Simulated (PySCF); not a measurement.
# CH10BN3Si2: runs on many settings

Aim: see how CH10BN3Si2 (`N#C[B@@H-]([NH3+])N([SiH3])[SiH3]`) answers to the choice of functional, basis, grid and SCF options.

The runs use PySCF 2.14.0, with density-fitted response routines of our own; the level of theory stands in each step. All values are computed, except where a source is named. Atoms are numbered from 0 throughout.

## 1. The molecule as given

17 atoms, charge 0, multiplicity 1; geometry from: GFN2-xTB.

Bonds of the start (Å): N0–C1 1.15, C1–B2 1.55, B2–N3 1.68, B2–N4 1.51, N4–Si5 1.73, N4–Si6 1.73, B2–H7 1.19, N3–H8 1.02, N3–H9 1.02, N3–H10 1.02, Si5–H11 1.46, Si5–H12 1.48, Si5–H13 1.46, Si6–H14 1.47, Si6–H15 1.47, Si6–H16 1.46.

## 2. Shielding tensors: PBE0/6-31++G**

The job: settings as JSON, then the geometry in Å.

```
{"job": {"kind": "nmr", "xc": "PBE0", "basis": "6-31++G**", "pop": false}, "charge": 0, "multiplicity": 1}
N      1.062463     0.074303     3.072971
C      0.948449     0.279808     1.947892
B      0.804085     0.585789     0.432529
N      1.924008    -0.425633    -0.306398
N     -0.520914     0.160508    -0.160825
Si    -1.344564    -1.211861     0.503894
Si    -1.289927     1.206303    -1.306428
H      1.136574     1.695710     0.166378
H      2.868546    -0.262230     0.029613
H      1.861457    -0.264659    -1.306733
H      1.625287    -1.374758    -0.096751
H     -2.188633    -0.894349     1.656123
H     -0.306383    -2.188211     0.894893
H     -2.137574    -1.808316    -0.573827
H     -0.231419     1.764522    -2.162797
H     -2.041082     2.294379    -0.671480
H     -2.177370     0.380725    -2.128964
```

Method: GIAO PBE0/6-31++G** NMR shielding, non-relativistic, gas phase.

Command:

```bash
OMP_NUM_THREADS=1 python probes_run.py task.json out
```

The driver reads the jobs from task.json and runs them one after another.

The program printed:

```text
coarse grid: 14808 points
cycle   1  E = -811.7380932793  dE =  5.317e-01  |g| = 5.426e-01  |ddm| = 4.437e+00
cycle   2  E = -811.6342317463  dE =  1.039e-01  |g| = 8.751e-01  |ddm| = 2.669e+00
cycle   3  E = -811.8110540518  dE = -1.768e-01  |g| = 1.186e-01  |ddm| = 1.488e+00
cycle   4  E = -811.8128442884  dE = -1.790e-03  |g| = 8.260e-02  |ddm| = 2.750e-01
cycle   5  E = -811.8143176612  dE = -1.473e-03  |g| = 1.980e-02  |ddm| = 1.397e-01
cycle   6  E = -811.8144139756  dE = -9.631e-05  |g| = 2.507e-03  |ddm| = 3.835e-02
cycle   7  E = -811.8144154928  dE = -1.517e-06  |g| = 1.015e-03  |ddm| = 9.194e-03
final grid: 132968 points
cycle   8  E = -811.7407469092  dE = -4.088e-05  |g| = 8.520e-03  |ddm| = 1.194e-01
cycle   9  E = -811.7407306404  dE =  1.627e-05  |g| = 1.214e-02  |ddm| = 3.293e-02
cycle  10  E = -811.7407634745  dE = -3.283e-05  |g| = 1.470e-03  |ddm| = 2.123e-02
cycle  11  E = -811.7407639331  dE = -4.586e-07  |g| = 4.926e-04  |ddm| = 2.605e-03
cycle  12  E = -811.7407639744  dE = -4.129e-08  |g| = 2.423e-04  |ddm| = 7.377e-04
cycle  13  E = -811.7407639869  dE = -1.251e-08  |g| = 6.337e-05  |ddm| = 4.049e-04
cycle  14  E = -811.7407639878  dE = -8.934e-10  |g| = 1.161e-05  |ddm| = 1.082e-04
converged SCF energy = -811.7407639878

GIAO shielding tensors (ppm)
atom      isotropic    diamagn.    paramagn.     s11        s22        s33       span
  0 N      -24.576     328.427    -353.003   -177.555   -173.319    277.145    454.700
  1 C       76.618     262.185    -185.567    -31.793    -27.681    289.328    321.121
  2 B      125.005     177.921     -52.916    113.019    126.212    135.782     22.763
  3 N      230.042     332.577    -102.534    205.204    235.789    249.134     43.930
  4 N      262.508     362.729    -100.220    227.762    274.582    285.180     57.418
  5 Si     439.593     879.464    -439.872    397.482    420.113    501.183    103.702
  6 Si     433.124     876.951    -443.827    385.513    409.831    504.029    118.516
  7 H       28.700      27.631       1.069     26.537     28.432     31.132      4.595
  8 H       29.293      29.620      -0.326     23.237     24.736     39.908     16.671
  9 H       29.424      32.292      -2.867     23.732     26.700     37.840     14.107
 10 H       28.493      32.246      -3.753     22.822     27.014     35.642     12.819
 11 H       26.780      29.679      -2.899     23.496     24.319     32.527      9.031
 12 H       26.930      30.395      -3.465     23.411     26.104     31.274      7.863
 13 H       27.127      29.730      -2.603     23.798     25.593     31.989      8.191
 14 H       27.060      28.642      -1.582     23.313     25.795     32.071      8.758
 15 H       26.828      28.351      -1.523     23.122     24.526     32.835      9.713
 16 H       26.968      28.509      -1.541     23.458     25.570     31.878      8.419
```

Run time: 41 s. Hardware: 1 thread of Intel Xeon Platinum 8259CL at 2.50GHz, shared host; peak memory 0.83 GiB.

The references, computed at this level on geometries of the same kind, shield at (ppm): 1H TMS 31.85, 13C TMS 198.5, 29Si TMS 407.9, 15N NH3 272.8, 11B BF3·OEt2 110.6. Their shielding less the atom's gives the shift. The references are single molecules in the gas phase, so shifts against H2O, NH3, PH3, H3PO4 or CFCl3 are not on the usual liquid scales and can be off by tens of ppm. Atoms listed in one row are averaged.

| atoms | environment | σ (ppm) | δ (ppm) |
| --- | --- | --- | --- |
| C1 | nitrile carbon | 76.6 | 121.8 |
| H11, H12, H13, H14, H15, H16 | hydrogen on a silicon bonded to N | 26.95 | 4.90 |
| H7 | hydrogen on a boron bonded to C, 2 N | 28.70 | 3.15 |
| H8, H9, H10 | hydrogen on a donor nitrogen of a Lewis adduct | 29.07 | 2.78 |
| N0 | nitrile nitrogen | -24.6 | 297.4 |
| N3 | donor nitrogen of a Lewis adduct | 230.0 | 42.8 |
| N4 | nitrogen bonded to B, 2 Si | 262.5 | 10.3 |
| B2 | boron bonded to C, 2 N, H | 125.0 | -14.4 |
| Si5, Si6 | silicon bonded to N, 3 H | 436.4 | -28.5 |

## 3. Spin-spin couplings: LC-wPBE/pcSseg-0 in chloroform

Same as in step 2 but for these lines:

```diff
@@ -1,2 +1,2 @@
-{"job": {"kind": "nmr", "xc": "PBE0", "basis": "6-31++G**", "pop": false}, "charge": 0, "multiplicity": 1}
+{"job": {"kind": "j", "xc": "LC-wPBE", "basis": "pcSseg-0", "solvent": "chloroform", "scf": {"aux": "def2-qzvpp-jkfit"}}, "charge": 0, "multiplicity": 1}
 N      1.062463     0.074303     3.072971
```

Method: LC-wPBE/pcSseg-0 indirect spin-spin coupling, non-relativistic, IEF-PCM chloroform.

The program printed:

```text
final grid: 132968 points
cycle   1  E = -810.6699087758  dE =  6.623e-01  |g| = 5.746e-01  |ddm| = 3.975e+00
cycle   2  E = -810.6872644961  dE = -1.736e-02  |g| = 6.039e-01  |ddm| = 1.174e+00
cycle   3  E = -810.7578224229  dE = -7.056e-02  |g| = 7.504e-02  |ddm| = 5.485e-01
cycle   4  E = -810.7588096990  dE = -9.873e-04  |g| = 5.452e-02  |ddm| = 1.115e-01
cycle   5  E = -810.7594007554  dE = -5.911e-04  |g| = 7.321e-03  |ddm| = 5.907e-02
cycle   6  E = -810.7594153264  dE = -1.457e-05  |g| = 1.402e-03  |ddm| = 1.279e-02
cycle   7  E = -810.7594160984  dE = -7.719e-07  |g| = 6.753e-04  |ddm| = 4.721e-03
cycle   8  E = -810.7594161940  dE = -9.565e-08  |g| = 1.186e-04  |ddm| = 9.577e-04
cycle   9  E = -810.7594162112  dE = -1.719e-08  |g| = 2.373e-05  |ddm| = 4.695e-04
cycle  10  E = -810.7594162118  dE = -6.394e-10  |g| = 7.997e-06  |ddm| = 1.274e-04
converged SCF energy = -810.7594162118

Indirect spin-spin couplings (Hz)
  i      j    bonds     total        FC       PSO       DSO        SD
  0 N    1 C    1    -46.064   -42.538     2.332    -0.024    -5.833
  0 N    2 B    2     -2.119    -1.902    -0.190     0.055    -0.082
  0 N    3 N    3      0.828     0.849    -0.020    -0.008     0.007
  0 N    4 N    3      0.647     0.712    -0.024    -0.006    -0.035
  0 N    6 Si   4      0.155     0.174     0.003    -0.018    -0.005
  0 N    7 H    3     -1.680    -1.600    -0.235     0.130     0.025
  0 N   11 H    5     -0.183    -0.216     0.091    -0.027    -0.030
  0 N   12 H    5     -0.249    -0.307     0.131    -0.032    -0.041
  1 C    2 B    1    124.029   123.949    -0.635     0.358     0.357
  1 C    3 N    2     -2.972    -3.000     0.006    -0.030     0.051
  1 C    4 N    2     -0.086    -0.083     0.062    -0.041    -0.025
  1 C    5 Si   3     -7.496    -7.463    -0.022    -0.044     0.032
  1 C    6 Si   3     -7.238    -7.185    -0.057     0.019    -0.015
  1 C    7 H    2     -8.513    -8.702    -0.010     0.199         -
  1 C    8 H    3      0.663     0.503    -0.031     0.191         -
  1 C    9 H    3      5.496     5.648     0.184    -0.336         -
  1 C   10 H    3      1.904     1.678    -0.032     0.257         -
  1 C   12 H    4      0.886     0.654    -0.109     0.340         -
  1 C   14 H    4     -0.296    -0.266     0.066    -0.096         -
  1 C   16 H    4      1.206     1.363     0.067    -0.223         -
  2 B    3 N    1     -9.540    -8.847    -0.143    -0.109    -0.441
  2 B    4 N    1    -35.785   -36.195     0.691    -0.165    -0.116
  2 B    5 Si   2      3.670     3.606     0.014    -0.002     0.051
  2 B    6 Si   2     -1.711    -1.784     0.056    -0.007     0.023
  2 B    7 H    1    131.087   130.242    -0.566     1.461    -0.050
  2 B    8 H    2     -3.027    -3.028     0.092    -0.144     0.053
  2 B    9 H    2     -3.679    -3.775     0.055    -0.005     0.047
  2 B   10 H    2     -3.510    -3.624     0.033     0.044     0.038
  2 B   11 H    3     -0.542    -0.356    -0.014    -0.162    -0.010
  2 B   12 H    3      3.741     3.685    -0.106     0.192    -0.029
  2 B   13 H    3      3.960     4.342     0.068    -0.460     0.010
  2 B   14 H    3      4.344     4.229    -0.094     0.233    -0.024
  2 B   15 H    3     -0.581    -0.479    -0.013    -0.079    -0.009
  2 B   16 H    3      6.079     6.460     0.065    -0.458     0.012
  3 N    4 N    2      3.634     3.632    -0.030     0.013     0.018
  3 N    5 Si   3      0.018     0.019     0.010    -0.000    -0.011
  3 N    6 Si   3     -0.528    -0.541     0.033    -0.006    -0.014
  3 N    7 H    2     -0.709    -0.657    -0.024    -0.036     0.008
  3 N    8 H    1    -69.793   -67.645    -2.120    -0.325     0.296
  3 N    9 H    1    -72.074   -69.953    -2.070    -0.342     0.291
  3 N   10 H    1    -69.597   -67.424    -2.109    -0.363     0.298
  3 N   15 H    4     -0.345    -0.406    -0.039     0.099    -0.000
  3 N   16 H    4      0.217     0.175    -0.027     0.062     0.007
  4 N    5 Si   1     26.766    28.828    -2.469     0.057     0.349
  4 N    6 Si   1     27.812    29.805    -2.383     0.055     0.336
  4 N    7 H    2      0.661     0.687     0.048    -0.083     0.009
  4 N    8 H    3     -3.321    -3.441    -0.021     0.138     0.002
  4 N    9 H    3     -0.533    -0.443     0.035    -0.112    -0.013
  4 N   10 H    3     -0.777    -0.683     0.025    -0.127     0.008
  4 N   11 H    2     -3.119    -3.090    -0.098     0.062     0.007
  4 N   12 H    2     -3.440    -3.434    -0.028     0.008     0.015
  4 N   13 H    2     -3.817    -3.833    -0.019     0.019     0.016
  4 N   14 H    2     -3.637    -3.651    -0.020     0.019     0.015
  4 N   15 H    2     -3.317    -3.299    -0.086     0.061     0.008
  4 N   16 H    2     -3.639    -3.660    -0.016     0.023     0.015
  5 Si   6 Si   2      4.497     4.688    -0.039    -0.015    -0.137
  5 Si   7 H    3     -7.609    -7.609    -0.182     0.241    -0.059
  5 Si   8 H    4      0.255     0.131    -0.128     0.232     0.020
  5 Si  10 H    4      0.272     0.371    -0.001    -0.216     0.118
  5 Si  11 H    1   -276.990  -277.681     0.642    -0.345     0.394
  5 Si  12 H    1   -240.529  -241.122     0.485    -0.382     0.490
  5 Si  13 H    1   -251.006  -251.679     0.565    -0.353     0.460
  5 Si  14 H    3     -8.803    -8.947    -0.087     0.279    -0.047
  5 Si  15 H    3      0.894     0.791    -0.039     0.126     0.015
  5 Si  16 H    3     -4.005    -4.008    -0.004    -0.054     0.061
  6 Si   7 H    3     -9.849    -9.781    -0.016    -0.106     0.054
  6 Si   8 H    4      0.296     0.195    -0.135     0.225     0.011
  6 Si  10 H    4      0.178     0.157    -0.115     0.150    -0.015
  6 Si  11 H    3      0.899     0.797    -0.037     0.119     0.020
  6 Si  12 H    3     -9.919   -10.058    -0.091     0.281    -0.051
  6 Si  13 H    3     -3.987    -3.997    -0.012    -0.038     0.060
  6 Si  14 H    1   -252.955  -253.680     0.583    -0.335     0.478
  6 Si  15 H    1   -266.228  -266.940     0.618    -0.319     0.413
  6 Si  16 H    1   -247.791  -248.495     0.577    -0.337     0.465
  7 H    8 H    3      0.649     0.655     0.091    -0.097         -
  7 H    9 H    3      1.607     1.435     0.026     0.146         -
  7 H   10 H    3      3.112     4.364     0.940    -2.192         -
  7 H   11 H    4     -0.786    -0.195     0.302    -0.893         -
  7 H   12 H    4     -0.941    -0.326     0.456    -1.071         -
  7 H   13 H    4     -0.316     0.640     0.403    -1.359         -
  7 H   14 H    4      1.090     0.107    -0.472     1.455         -
  7 H   16 H    4     -0.488     0.750     0.249    -1.487         -
  8 H    9 H    2    -10.895    -8.401     1.845    -4.338         -
  8 H   10 H    2    -10.711    -8.306     1.748    -4.152         -
  8 H   11 H    5     -0.912    -0.083     0.388    -1.216         -
  8 H   12 H    5     -0.379    -0.120     0.249    -0.508         -
  8 H   13 H    5     -0.904    -0.033     0.390    -1.261         -
  8 H   14 H    5     -0.295    -0.031     0.244    -0.508         -
  8 H   15 H    5     -0.620     0.108     0.366    -1.094         -
  8 H   16 H    5     -0.832    -0.014     0.378    -1.196         -
  9 H   10 H    2    -11.265    -9.073     1.653    -3.845         -
  9 H   11 H    5     -0.994    -0.001     0.363    -1.356         -
  9 H   12 H    5     -0.195    -0.015     0.153    -0.333         -
  9 H   13 H    5     -0.232     0.004     0.042    -0.278         -
  9 H   14 H    5      1.167    -0.020    -0.503     1.690         -
  9 H   15 H    5     -0.763    -0.039     0.188    -0.912         -
 10 H   11 H    5     -0.817    -0.134     0.085    -0.768         -
 10 H   12 H    5      1.996    -0.309    -0.986     3.292         -
 10 H   14 H    5     -0.392    -0.025     0.244    -0.612         -
 10 H   15 H    5     -0.811     0.047     0.358    -1.216         -
 10 H   16 H    5     -0.358     0.004     0.113    -0.476         -
 11 H   12 H    2     -0.253     1.277     0.048    -1.578         -
 11 H   13 H    2      1.397     3.058     0.124    -1.785         -
 11 H   14 H    4     -1.045     0.113     0.267    -1.424         -
 11 H   16 H    4     -0.440     0.044     0.059    -0.543         -
 12 H   13 H    2     -5.684    -4.299     0.017    -1.403         -
 12 H   14 H    4     -0.410     0.407     0.249    -1.066         -
 12 H   15 H    4     -0.916     0.207     0.269    -1.392         -
 12 H   16 H    4     -0.321     0.536     0.152    -1.010         -
 13 H   14 H    4     -0.220     0.586     0.146    -0.952         -
 13 H   15 H    4     -0.602     0.021     0.098    -0.720         -
 13 H   16 H    4      0.829    -0.540    -0.372     1.742         -
 14 H   15 H    2      0.543     2.169     0.108    -1.734         -
 14 H   16 H    2     -4.956    -3.413     0.072    -1.614         -
 15 H   16 H    2      0.948     2.618     0.136    -1.807         -
```

It took 41 s on 1 thread of Intel Xeon Platinum 8259CL at 2.50GHz, shared host; peak memory 0.71 GiB.

The basis is not made for couplings: without tight functions at the nuclei these values are rough.

Beyond four bonds or across contacts, the largest of 1 Hz or more: H10–H12 2.0 Hz, H9–H14 1.2 Hz.

A choice of the couplings up to four bonds, sorted by the number of bonds, with means over like pairs; isotopes 11B, 13C, 1H, 15N, 29Si:

| pair | bonds | J (Hz) | Fermi contact (Hz) |
| --- | --- | --- | --- |
| Si5–H11 | 1 | -255.9 | -256.6 |
| B2–H7 | 1 | 131.1 | 130.2 |
| C1–B2 | 1 | 124.0 | 123.9 |
| N3–H8 | 1 | -70.5 | -68.3 |
| N0–C1 | 1 | -46.1 | -42.5 |
| B2–N4 | 1 | -35.8 | -36.2 |
| N4–Si5 | 1 | 27.3 | 29.3 |
| B2–N3 | 1 | -9.5 | -8.8 |
| H8–H9 | 2 | -11.0 | -8.6 |
| C1–H7 | 2 | -8.5 | -8.7 |
| Si5–Si6 | 2 | 4.5 | 4.7 |
| N3–N4 | 2 | 3.6 | 3.6 |
| N4–H11 | 2 | -3.5 | -3.5 |
| B2–H8 | 2 | -3.4 | -3.5 |
| C1–N3 | 2 | -3.0 | -3.0 |
| N0–B2 | 2 | -2.1 | -1.9 |
| H11–H12 | 2 | -1.3 | 0.2 |
| Si5–H7 | 3 | -8.7 | -8.7 |
| C1–Si5 | 3 | -7.4 | -7.3 |
| Si5–H14 | 3 | -4.2 | -4.2 |
| B2–H11 | 3 | 2.8 | 3.0 |
| C1–H8 | 3 | 2.7 | 2.6 |
| H7–H8 | 3 | 1.8 | 2.2 |
| N0–H7 | 3 | -1.7 | -1.6 |
| N4–H8 | 3 | -1.5 | -1.5 |

Means hide unlike values in this fixed geometry: H11–H12 from -5.7 to 1.4 Hz; Si5–H14 from -9.9 to 0.9 Hz; B2–H11 from -0.6 to 6.1 Hz. They hold only if the pairs exchange fast.

The spin-dipole term was solved for some atoms only; pairs without it lack that part.

Quadrupole couplings from the field gradients of the same density:

| atom | isotope | eQq/h (MHz) | η |
| --- | --- | --- | --- |
| N0 | 14N | -4.717 | 0.07 |
| N4 | 14N | -4.059 | 0.11 |
| N3 | 14N | -2.226 | 0.03 |
| B2 | 11B | 1.898 | 0.92 |

Shifts (PBE0/6-31++G**, unscaled) and these couplings together give the proton spectrum at 400 MHz below. Couplings to quadrupolar nuclei are left out.

1H NMR δ 4.90 (s, 6H), 3.15 (br, 1H), 2.78 (br s, 3H).

## 4. TDDFT and polarisability: B97-2/pcseg-1

Same as in step 3 but for these lines:

```diff
@@ -1,2 +1,2 @@
-{"job": {"kind": "j", "xc": "LC-wPBE", "basis": "pcSseg-0", "solvent": "chloroform", "scf": {"aux": "def2-qzvpp-jkfit"}}, "charge": 0, "multiplicity": 1}
+{"job": {"kind": "uv", "xc": "B97-2", "basis": "pcseg-1", "nstates": 6, "ntriplets": 0, "tda": true, "scf": {"level_shift": 2.0, "max_cycle": 61}}, "charge": 0, "multiplicity": 1}
 N      1.062463     0.074303     3.072971
```

Method: TDA B97-2/pcseg-1, vertical, gas phase, core orbitals frozen in the response.

The program printed (excerpt; [...] marks lines left out):

```text
final grid: 132968 points
cycle   1  E = -811.6561767854  dE =  9.221e-01  |g| = 1.278e+00  |ddm| = 3.817e+00
cycle   2  E = -812.0129768849  dE = -3.568e-01  |g| = 5.317e-01  |ddm| = 6.721e-01
cycle   3  E = -812.0822480916  dE = -6.927e-02  |g| = 3.619e-01  |ddm| = 3.348e-01
cycle   4  E = -812.1149854244  dE = -3.274e-02  |g| = 2.551e-01  |ddm| = 2.132e-01
cycle   5  E = -812.1315035843  dE = -1.652e-02  |g| = 1.859e-01  |ddm| = 1.647e-01
cycle   6  E = -812.1403114096  dE = -8.808e-03  |g| = 1.371e-01  |ddm| = 1.253e-01
cycle   7  E = -812.1449633324  dE = -4.652e-03  |g| = 1.051e-01  |ddm| = 9.830e-02
cycle   8  E = -812.1476149491  dE = -2.652e-03  |g| = 8.262e-02  |ddm| = 7.773e-02
cycle   9  E = -812.1491835493  dE = -1.569e-03  |g| = 6.635e-02  |ddm| = 6.228e-02
cycle  10  E = -812.1502001077  dE = -1.017e-03  |g| = 5.210e-02  |ddm| = 5.029e-02
[... 39 cycles left out ...]
cycle  50  E = -812.1520067980  dE = -3.198e-09  |g| = 1.024e-04  |ddm| = 9.707e-05
cycle  51  E = -812.1520068005  dE = -2.427e-09  |g| = 8.954e-05  |ddm| = 8.488e-05
cycle  52  E = -812.1520068023  dE = -1.866e-09  |g| = 7.819e-05  |ddm| = 7.419e-05
cycle  53  E = -812.1520068038  dE = -1.431e-09  |g| = 6.844e-05  |ddm| = 6.500e-05
cycle  54  E = -812.1520068048  dE = -1.095e-09  |g| = 6.012e-05  |ddm| = 5.707e-05
cycle  55  E = -812.1520068057  dE = -8.688e-10  |g| = 5.223e-05  |ddm| = 5.036e-05
cycle  56  E = -812.1520068064  dE = -6.517e-10  |g| = 4.591e-05  |ddm| = 4.386e-05
cycle  57  E = -812.1520068069  dE = -5.155e-10  |g| = 3.999e-05  |ddm| = 3.875e-05
cycle  58  E = -812.1520068073  dE = -3.904e-10  |g| = 3.521e-05  |ddm| = 3.376e-05
cycle  59  E = -812.1520068076  dE = -3.013e-10  |g| = 3.095e-05  |ddm| = 2.970e-05
level shift removed, Fock matrix diagonalised once more
converged SCF energy = -812.1520068076

Static polarisability (au): isotropic 84.977, principal 75.082 83.866 95.984

Singlet excitations
state   eV       nm        f      main configurations
  1   5.6850    218.1   0.01711   H->L 0.94
  2   6.2906    197.1   0.02788   H->L+1 0.91
  3   6.9167    179.3   0.00121   H->L+2 0.89
  4   7.0269    176.4   0.01308   H->L+3 0.85
  5   7.1751    172.8   0.00879   H-1->L 0.71, H-1->L+1 0.10
  6   7.2579    170.8   0.00177   H->L+4 0.94
```

Wall time 1.7 min (1 thread of Intel Xeon Platinum 8259CL at 2.50GHz, shared host); peak memory 0.76 GiB.

Despite a large level shift, the SCF converged in 59 cycles.

The orbitals next to the gap, with their largest atomic shares:

| orbital | eV | atoms |
| --- | --- | --- |
| HOMO−3 | -9.06 | Si5 19 %, H13 17 %, Si6 11 % |
| HOMO−2 | -8.81 | N0 41 %, C1 29 %, N4 6 % |
| HOMO−1 | -8.43 | N0 33 %, C1 21 %, H7 17 % |
| HOMO | -6.96 | N4 60 %, H15 7 %, H11 6 % |
| LUMO | -0.30 | H9 18 %, H8 14 %, H10 14 % |
| LUMO+1 | 0.32 | Si6 23 %, Si5 20 %, N0 14 % |
| LUMO+2 | 0.94 | Si5 26 %, Si6 24 %, B2 7 % |

With each of the 6 states as a Gaussian band of 0.4 eV half-width at 1/e, the curve within the window shown has maxima at 198 nm (ε 1,200), 175 nm (ε 980) L/(mol cm). Beyond the last state computed it falls off for lack of states. The curve at chosen wavelengths:

nm, ε (L/mol/cm) and a bar:
```
      164        278 #####
      167        513 ###########
      170        763 ##################
      173        937 ######################
      177        965 #######################
      180        881 #####################
      183        807 ###################
      186        817 ###################
      189        920 ######################
      192       1066 ##########################
      196       1209 ##############################
      199       1225 ##############################
      202       1172 #############################
      205       1086 ##########################
      208       1002 ########################
      211        936 ######################
      215        867 #####################
      218        808 ###################
      221        730 #################
      224        632 ##############
      227        521 ############
      230        409 #########
      234        273 #####
      237        191 ###
      240        128 #
      243         83
```

Further results of this job:

| property | computed |
| --- | --- |
| dipole moment (D) | 6.30 |
| polarisability (Å³) | 12.59 |
| HOMO–LUMO gap (eV) | 6.67 |
| −ε(HOMO) (eV) | 6.96 |

(Part 1 of 2 ends here.)
